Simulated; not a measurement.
# CrSeS: the cost of one run

Computed with an electronic-structure code (DFT PBE+D3(BJ), scalar-relativistic, plane waves, PAW, unless a step's input says otherwise).

## Step 1: The starting structure

It takes space group P3m1 (No. 156, trigonal). The conventional cell has a = 3.423 Å, b = 3.423 Å, c = 19.903 Å, α = 90.00°, β = 90.00°, γ = 120.00°. Around Cr (site symmetry 3m) lie 3 S at 2.45 Å and 3 Se at 2.45 Å. S (site symmetry 3m) has 3 Cr at 2.45 Å as nearest neighbours. Around Se (site symmetry 3m) lie 3 Cr at 2.45 Å.

Coordinates:

```cif
data_structure
_symmetry_space_group_name_H-M 'P 1'
_symmetry_Int_Tables_number 1
_cell_length_a 3.4232
_cell_length_b 3.4232
_cell_length_c 19.9034
_cell_angle_alpha 90.000
_cell_angle_beta 90.000
_cell_angle_gamma 120.000
_cell_volume 201.99
loop_
_atom_site_label
_atom_site_type_symbol
_atom_site_fract_x
_atom_site_fract_y
_atom_site_fract_z
_atom_site_occupancy
Cr1 Cr 0.00000 0.00000 0.50000 1
S1 S 0.33333 0.66667 0.57294 1
Se1 Se 0.66667 0.33333 0.42706 1
```

Free-standing sheet.

## Step 2: Relaxing the sheet and its cell in the plane

input.yaml reads:

```yaml
crystal:
  lattice:
    - [3.42319344, 0.0, 0.0]
    - [-1.71159672, 2.96457248, 0.0]
    - [0.0, 0.0, 19.9034193151]
  atoms:
    - { symbol: Cr, position: [0.0, 0.0, 0.5], spin: 3.0 }
    - { symbol: S, position: [0.33333333, 0.66666667, 0.5729377015] }
    - { symbol: Se, position: [0.66666667, 0.33333333, 0.4270622985] }
basis:
  ecutwfc: 420
  fft_grid_basis: typed
kpoints:
  mp_grid: { grid: [12, 12, 1] }
hamiltonian:
  xc: pbe
  dispersion: d3bj
scf:
  occupations: { method: gaussian, width: 0.05 }
output:
  forces: true
  eigenvalues: true
  populations: true
  stress: true
efield:
  axis: 3
  dipole_correction: true
  ramp_width: 0.04
magnetization:
  spin_polarized: true
relax:
  adjacent_minimum: "off"
  f_tol: 0.02
  max_steps: 60
  cell: { fix: [c, alpha, beta], stress_tol: 0.05 }
```

Launch:

```
$ dft run input.yaml --threads 1 --pin off --max-ram 2211MiB --backend cpu --events-out ev --progress --plain --runs-dir out
```

What time and memory should one allow on 1 thread of Intel Xeon Platinum 8375C at 2.90GHz (Ice Lake), shared host?

About 2.5 min, with a peak of 0.6 GiB.
